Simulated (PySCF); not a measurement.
# MnH₈O₄ (+3): ligand-field states, part 2 of 2

PySCF 2.14.0. Atoms count from 0.

### 5 Ligand-field states: state-averaged CASSCF (bond length × 1.04)

Job settings and geometry (Å):

```
{"job": {"kind": "lf", "basis": {"metal": "x2c-TZVPall", "ligand": "x2c-SVPall"}, "nevpt": true, "reuse": true}, "charge": 3, "metal": "Mn", "open_shell": "d4"}
Mn     0.000000     0.000000     0.000000
O      1.131837     1.131837     1.131838
H      0.915806     2.011821     1.463814
H      2.011821     0.915806     1.463814
O     -1.131837    -1.131837     1.131838
H     -0.915806    -2.011821     1.463814
H     -2.011821    -0.915806     1.463814
O     -1.131837     1.131837    -1.131838
H     -2.011821     0.915806    -1.463814
H     -0.915806     2.011821    -1.463814
O      1.131837    -1.131837    -1.131838
H      2.011821    -0.915806    -1.463814
H      0.915806    -2.011821    -1.463814
```

With the program's defaults for keys left out, this is: state-averaged CASSCF of the metal d shell, SC-NEVPT2 on the averaged canonical orbitals, state-interaction spin-orbit coupling.

Output:

```text
basis functions 144, electrons 62, active (4e, 5o)
start from the orbitals of the previous structure
stage 1: DIIS on the effective Fock matrix, level shift 0.30
cycle   1  E = -1457.5893021191  dE = -1.458e+03  max|g| = 4.584e+00
cycle   2  E = -1459.9994718576  dE = -2.410e+00  max|g| = 3.689e-01
cycle   3  E = -1460.0860161926  dE = -8.654e-02  max|g| = 9.213e-02
cycle   4  E = -1460.0679817805  dE =  1.803e-02  max|g| = 1.478e-01
cycle   5  E = -1460.0362091248  dE =  3.177e-02  max|g| = 2.263e-01
cycle   6  E = -1460.0042504416  dE =  3.196e-02  max|g| = 2.749e-01
cycle   7  E = -1459.8002309386  dE =  2.040e-01  max|g| = 5.013e-01
cycle   8  E = -1459.2326606027  dE =  5.676e-01  max|g| = 9.999e-01
cycle   9  E = -1458.0144066939  dE =  1.218e+00  max|g| = 1.679e+00
cycle  10  E = -1456.4447465118  dE =  1.570e+00  max|g| = 1.968e+00
cycle  11  E = -1454.9570911666  dE =  1.488e+00  max|g| = 2.521e+00
cycle  12  E = -1453.9154500032  dE =  1.042e+00  max|g| = 2.657e+00
cycle  13  E = -1453.4926546610  dE =  4.228e-01  max|g| = 2.596e+00
cycle  14  E = -1453.8616535095  dE = -3.690e-01  max|g| = 2.366e+00
cycle  15  E = -1453.9521055926  dE = -9.045e-02  max|g| = 2.441e+00
stage 2: quasi-Newton rotations from the point of smallest gradient
cycle  17  E = -1460.0991293838  dE = -1.311e-02  max|g| = 5.916e-02
cycle  18  E = -1460.1015567390  dE = -2.427e-03  max|g| = 2.429e-02
cycle  19  E = -1460.1018611904  dE = -3.045e-04  max|g| = 3.186e-03
cycle  20  E = -1460.1018788938  dE = -1.770e-05  max|g| = 8.915e-04
cycle  21  E = -1460.1018813480  dE = -2.454e-06  max|g| = 1.847e-04
cycle  22  E = -1460.1018814207  dE = -7.267e-08  max|g| = 9.140e-05
cycle  23  E = -1460.1018814314  dE = -1.067e-08  max|g| = 2.337e-05
cycle  24  E = -1460.1018814318  dE = -4.043e-10  max|g| = 4.642e-06
converged average energy = -1460.1018814318

 mult deg   label        CASSCF/cm-1   NEVPT2/cm-1
   5   1   5B2                 0.0           0.0
   5   2   5E                886.0        1488.7
   5   1   5A1              4959.5        5882.8
   5   1   5B1              8672.6       11122.5
   3   2   3E              17153.6       14239.6
   3   1   3B2             20133.3       18454.0
   3   1   3A2             19981.8       18840.8
   3   1   3A2             21065.6       18883.9
   1   1   1A1             23672.6       19189.5
   3   2   3E              21231.5       20324.4
   3   1   3B2             24788.4       22518.0
   3   1   3A2             24887.3       22613.7
   3   2   3E              23663.5       23063.5
   1   2   1E              26898.0       23408.4
   3   2   3E              25523.0       23622.5
   3   1   3A1             24432.1       23675.4
   3   1   3B1             25349.3       24897.7
   3   2   3E              26942.9       25484.1
   3   2   3E              28544.2       27201.4
   1   1   1B1             31167.7       27317.5
   3   1   3B2             29105.4       27623.2
   3   1   3A1             29377.3       27912.4
   1   1   1A2             29912.0       28308.2
   3   1   3B1             29802.5       28628.3
   1   1   1B2             30966.6       29158.7
   1   1   1A1             33156.5       29743.5
   3   2   3E              30798.2       30714.9
   3   1   3B2             35351.3       30866.1
   1   2   1E              32349.7       31453.7
   3   1   3A2             31063.5       31560.7
   1   1   1B2             34221.8       31857.1
   3   1   3B1             32130.3       32099.9
   3   1   3A1             33382.4       32126.2
   1   2   1E              35331.6       33017.0
   3   2   3E              34458.0       33373.5
   1   1   1A2             36695.2       34348.9
   3   2   3E              37508.0       35033.7
   1   1   1B1             36451.4       35623.4
   3   1   3A2             35637.6       35874.3
   1   1   1A1             37833.1       36943.6
   3   1   3A1             40260.5       37334.9
   1   1   1B2             41021.7       37836.6
   3   1   3B1             40752.0       37846.0
   1   1   1A1             39546.9       38585.0
   1   2   1E              39224.7       38734.7
   1   2   1E              40956.6       38972.7
   1   1   1B2             41810.3       39278.3
   1   1   1B1             40636.3       40605.8
   1   2   1E              43536.2       40786.6
   1   1   1A1             45406.6       41869.5
   1   1   1A1             47327.7       44138.7
   1   1   1B1             50672.3       46337.7
   1   2   1E              51299.6       46567.7
   1   1   1B1             49014.2       47066.3
   1   2   1E              52836.4       48949.8
   1   1   1A2             53025.0       48961.5
   1   1   1B2             53186.9       49760.8
   3   2   3E              58943.4       51987.9
   3   1   3B1             58968.5       52426.9
   3   2   3E              60144.5       53772.8

spin-orbit levels / cm-1
      0.00  x1  5B2 0.99
      0.39  x1  5B2 0.99
      4.21  x2  5B2 0.99
      5.68  x1  5B2 0.98
   1343.44  x2  5E 1.00
   1405.68  x1  5E 0.98
   1445.63  x1  5E 0.99
   1508.57  x2  5E 0.99
   1578.13  x1  5E 1.00
   1608.37  x1  5E 0.98
   1684.26  x2  5E 0.99
   5920.46  x1  5A1 1.00
   5920.48  x1  5A1 1.00
   5928.84  x2  5A1 0.99
   5931.61  x1  5A1 0.99
  11150.67  x1  5B1 1.00
  11151.17  x2  5B1 1.00
  11152.64  x2  5B1 1.00
  14016.95  x1  3E 0.98
  14121.00  x1  3E 1.00
  14266.88  x2  3E 1.00
  14412.40  x1  3E 1.00
  14436.40  x1  3E 1.00
  18461.54  x2  3B2 0.99
  18487.78  x1  3B2 0.99
  18586.70  x1  3A2 0.38 3A2 0.33 1A1 0.27
  18865.29  x2  3A2 0.99
  18896.08  x2  3A2 0.99
  18907.58  x1  3A2 0.55 3A2 0.44
  19540.43  x1  1A1 0.71 3A2 0.17 3A2 0.11
```

Wall time 16 s (1 thread of Arm Neoverse N1, shared host); peak memory 0.31 GiB.

In short:

| quantity | value |
| --- | --- |
| spin-orbit constant ζ | 337 cm⁻¹ |

Powder susceptibility:

| T (K) | χT (cm³ K/mol) | μ(eff) |
| --- | --- | --- |
| 2 | 2.416 | 4.39 |
| 20 | 2.764 | 4.70 |
| 100 | 2.785 | 4.72 |
| 300 | 2.829 | 4.76 |

### 6 Ligand-field states: state-averaged CASSCF (bond length × 1.08)

Job settings and geometry (Å):

```
{"job": {"kind": "lf", "basis": {"metal": "x2c-TZVPall", "ligand": "x2c-SVPall"}, "nevpt": true, "reuse": true}, "charge": 3, "metal": "Mn", "open_shell": "d4"}
Mn     0.000000     0.000000     0.000000
O      1.175370     1.175370     1.175370
H      0.959338     2.055354     1.507346
H      2.055354     0.959338     1.507346
O     -1.175370    -1.175370     1.175370
H     -0.959338    -2.055354     1.507346
H     -2.055354    -0.959338     1.507346
O     -1.175370     1.175370    -1.175370
H     -2.055354     0.959338    -1.507346
H     -0.959338     2.055354    -1.507346
O      1.175370    -1.175370    -1.175370
H      2.055354    -0.959338    -1.507346
H      0.959338    -2.055354    -1.507346
```

With the program's defaults for keys left out, this is: state-averaged CASSCF of the metal d shell, SC-NEVPT2 on the averaged canonical orbitals, state-interaction spin-orbit coupling.

Output:

```text
basis functions 144, electrons 62, active (4e, 5o)
start from the orbitals of the previous structure
stage 1: DIIS on the effective Fock matrix, level shift 0.30
cycle   1  E = -1459.7054000701  dE = -1.460e+03  max|g| = 1.220e+00
cycle   2  E = -1460.0806788743  dE = -3.753e-01  max|g| = 1.296e-01
cycle   3  E = -1460.0687438767  dE =  1.193e-02  max|g| = 2.029e-01
cycle   4  E = -1460.0907609192  dE = -2.202e-02  max|g| = 1.018e-01
cycle   5  E = -1460.0815787057  dE =  9.182e-03  max|g| = 1.200e-01
cycle   6  E = -1460.0365089800  dE =  4.507e-02  max|g| = 2.139e-01
cycle   7  E = -1459.8874462073  dE =  1.491e-01  max|g| = 3.978e-01
cycle   8  E = -1459.2945632128  dE =  5.929e-01  max|g| = 9.145e-01
cycle   9  E = -1457.1862036217  dE =  2.108e+00  max|g| = 1.976e+00
cycle  10  E = -1455.0538041785  dE =  2.132e+00  max|g| = 2.252e+00
cycle  11  E = -1453.9438344447  dE =  1.110e+00  max|g| = 2.568e+00
cycle  12  E = -1453.5439702008  dE =  3.999e-01  max|g| = 2.642e+00
cycle  13  E = -1453.4466024956  dE =  9.737e-02  max|g| = 2.585e+00
cycle  14  E = -1453.4977420914  dE = -5.114e-02  max|g| = 2.505e+00
cycle  15  E = -1453.5253539946  dE = -2.761e-02  max|g| = 2.563e+00
stage 2: quasi-Newton rotations from the point of smallest gradient
cycle  17  E = -1460.0981745441  dE = -7.414e-03  max|g| = 2.684e-02
cycle  18  E = -1460.0991825268  dE = -1.008e-03  max|g| = 3.165e-02
cycle  19  E = -1460.0995396152  dE = -3.571e-04  max|g| = 3.095e-03
cycle  20  E = -1460.0995555041  dE = -1.589e-05  max|g| = 8.335e-04
cycle  21  E = -1460.0995571610  dE = -1.657e-06  max|g| = 2.463e-04
cycle  22  E = -1460.0995572283  dE = -6.731e-08  max|g| = 8.051e-05
cycle  23  E = -1460.0995572375  dE = -9.166e-09  max|g| = 2.178e-05
cycle  24  E = -1460.0995572378  dE = -3.088e-10  max|g| = 4.137e-06
converged average energy = -1460.0995572378

 mult deg   label        CASSCF/cm-1   NEVPT2/cm-1
   5   1   5B2                 0.0           0.0
   5   2   5E                692.7        1225.1
   5   1   5A1              4164.8        5043.6
   5   1   5B1              7244.9        9486.8
   3   2   3E              18330.5       15673.5
   3   1   3B2             20741.4       19310.9
   3   1   3A2             20475.4       19441.3
   3   1   3A2             21651.3       19606.4
   3   2   3E              21576.8       20772.5
   1   1   1A1             25602.6       21333.5
   3   1   3A2             25032.5       22767.4
   3   1   3B2             25216.3       22899.7
   3   2   3E              23630.0       23020.5
   3   2   3E              25604.4       23752.2
   3   1   3A1             24365.0       23844.4
   3   1   3B1             25134.1       24846.7
   1   2   1E              28224.7       24934.6
   3   2   3E              26887.2       25405.5
   3   2   3E              28247.6       26868.9
   3   1   3B2             28756.9       27255.4
   3   1   3A1             29153.9       27503.8
   3   1   3B1             29168.5       27996.8
   1   1   1B1             31956.2       28314.7
   1   1   1A2             30581.2       28947.6
   3   2   3E              29920.4       29718.4
   1   1   1B2             31515.7       29824.2
   3   1   3A2             30068.1       30398.1
   1   1   1A1             33657.2       30417.4
   3   1   3B1             31311.0       30948.8
   3   1   3B2             35632.2       31085.6
   3   1   3A1             32605.6       31407.4
   1   2   1E              32617.4       31736.5
   1   1   1B2             34517.0       32646.1
   3   2   3E              33454.2       32728.8
   1   2   1E              35331.1       33114.1
   3   2   3E              37110.7       33830.8
   3   1   3A2             34160.4       34175.6
   1   1   1A2             36524.5       34186.2
   1   1   1B1             36115.3       35366.7
   1   1   1A1             37318.8       36303.8
   3   1   3A1             39532.5       36341.7
   3   1   3B1             39969.9       36881.5
   1   1   1A1             38821.9       37946.4
   1   1   1B2             41716.6       38058.6
   1   2   1E              38526.7       38257.2
   1   2   1E              40279.5       38302.0
   1   1   1B2             40821.5       38755.8
   1   1   1B1             39642.2       39551.9
   1   1   1A1             44506.6       40462.9
   1   2   1E              43590.2       40564.5
   1   1   1A1             47015.0       43951.5
   1   1   1B1             50730.0       46164.3
   1   1   1B1             48296.6       46300.3
   1   2   1E              51282.7       46518.4
   1   2   1E              52482.4       48339.2
   1   1   1A2             52754.3       48565.8
   1   1   1B2             52618.1       48791.4
   3   2   3E              59293.8       52262.0
   3   1   3B1             59216.1       52659.8
   3   2   3E              60204.1       53792.5

spin-orbit levels / cm-1
      0.00  x1  5B2 0.99
      0.60  x1  5B2 0.99
      3.17  x2  5B2 0.98
      4.35  x1  5B2 0.98
   1078.82  x2  5E 1.00
   1143.84  x1  5E 0.98
   1188.11  x1  5E 0.99
   1251.45  x2  5E 0.98
   1319.63  x1  5E 1.00
   1356.49  x1  5E 0.97
   1431.34  x2  5E 0.99
   5088.01  x1  5A1 1.00
   5088.04  x1  5A1 1.00
   5099.15  x2  5A1 0.99
   5102.83  x1  5A1 0.99
   9521.84  x1  5B1 1.00
   9522.60  x2  5B1 1.00
   9524.87  x2  5B1 1.00
  15458.08  x1  3E 0.98
  15559.24  x1  3E 1.00
  15701.61  x2  3E 0.99
  15843.88  x1  3E 0.99
  15869.16  x1  3E 1.00
  19320.82  x2  3B2 0.98
  19346.41  x1  3B2 0.99
  19393.46  x1  3A2 0.79 3A2 0.16 1A1 0.03
  19469.29  x2  3A2 0.99
  19597.74  x1  3A2 0.80 3A2 0.18
  19622.01  x2  3A2 0.98
  20763.44  x1  3E 0.99
```

It took 17 s on 1 thread of Arm Neoverse N1, shared host; peak memory 0.31 GiB.

In short:

| quantity | value |
| --- | --- |
| spin-orbit constant ζ | 340 cm⁻¹ |

Powder susceptibility:

| T (K) | χT (cm³ K/mol) | μ(eff) |
| --- | --- | --- |
| 2 | 2.462 | 4.44 |
| 20 | 2.704 | 4.65 |
| 100 | 2.728 | 4.67 |
| 300 | 2.785 | 4.72 |

### 7 The runs side by side

From the NEVPT2 states (cm⁻¹; the spread is that of the fitted one-electron ligand-field levels):

| step | setting | ground state | next state | orbital spread | Racah B | ζ | μ(eff), 300 K |
| --- | --- | --- | --- | --- | --- | --- | --- |
| 2 | as given | 5B2 | 5E at 1833 | 11347 | 930 | 332 | 4.79 |
| 3 | bond length × 0.92 | 5B2 | 5E at 2834 | 16637 | 899 | 317 | 4.84 |
| 4 | bond length × 0.96 | 5B2 | 5E at 2266 | 13674 | 917 | 326 | 4.82 |
| 5 | bond length × 1.04 | 5B2 | 5E at 1489 | 9487 | 940 | 337 | 4.76 |
| 6 | bond length × 1.08 | 5B2 | 5E at 1225 | 8000 | 950 | 340 | 4.72 |

### 8 What came out

The summary covers parts 1 to 2.

| quantity | value |
| --- | --- |
| spin-orbit constant ζ (step 2, state-averaged CASSCF) | 332 cm⁻¹ |
| ground multiplicity, μ(eff) at 300 K (step 2, 4 donors at 1.89 Å) | 5, 4.79 μB |
| ground multiplicity, μ(eff) at 300 K (step 3, 4 donors at 1.73 Å) | 5, 4.84 μB |
| ground multiplicity, μ(eff) at 300 K (step 4, 4 donors at 1.81 Å) | 5, 4.82 μB |
| ground multiplicity, μ(eff) at 300 K (step 5, 4 donors at 1.96 Å) | 5, 4.76 μB |
| ground multiplicity, μ(eff) at 300 K (step 6, 4 donors at 2.04 Å) | 5, 4.72 μB |

**Reading.** In step 2, χT goes from 2.35 at 2 K to 2.87 cm³ K/mol at 300 K, as higher levels fill or mix in. The spread of the ligand-field levels runs from 8000 cm⁻¹ (bond length × 1.08) to 16637 cm⁻¹ (bond length × 0.92); μ(eff) at 300 K: 4.72 to 4.84 μB.
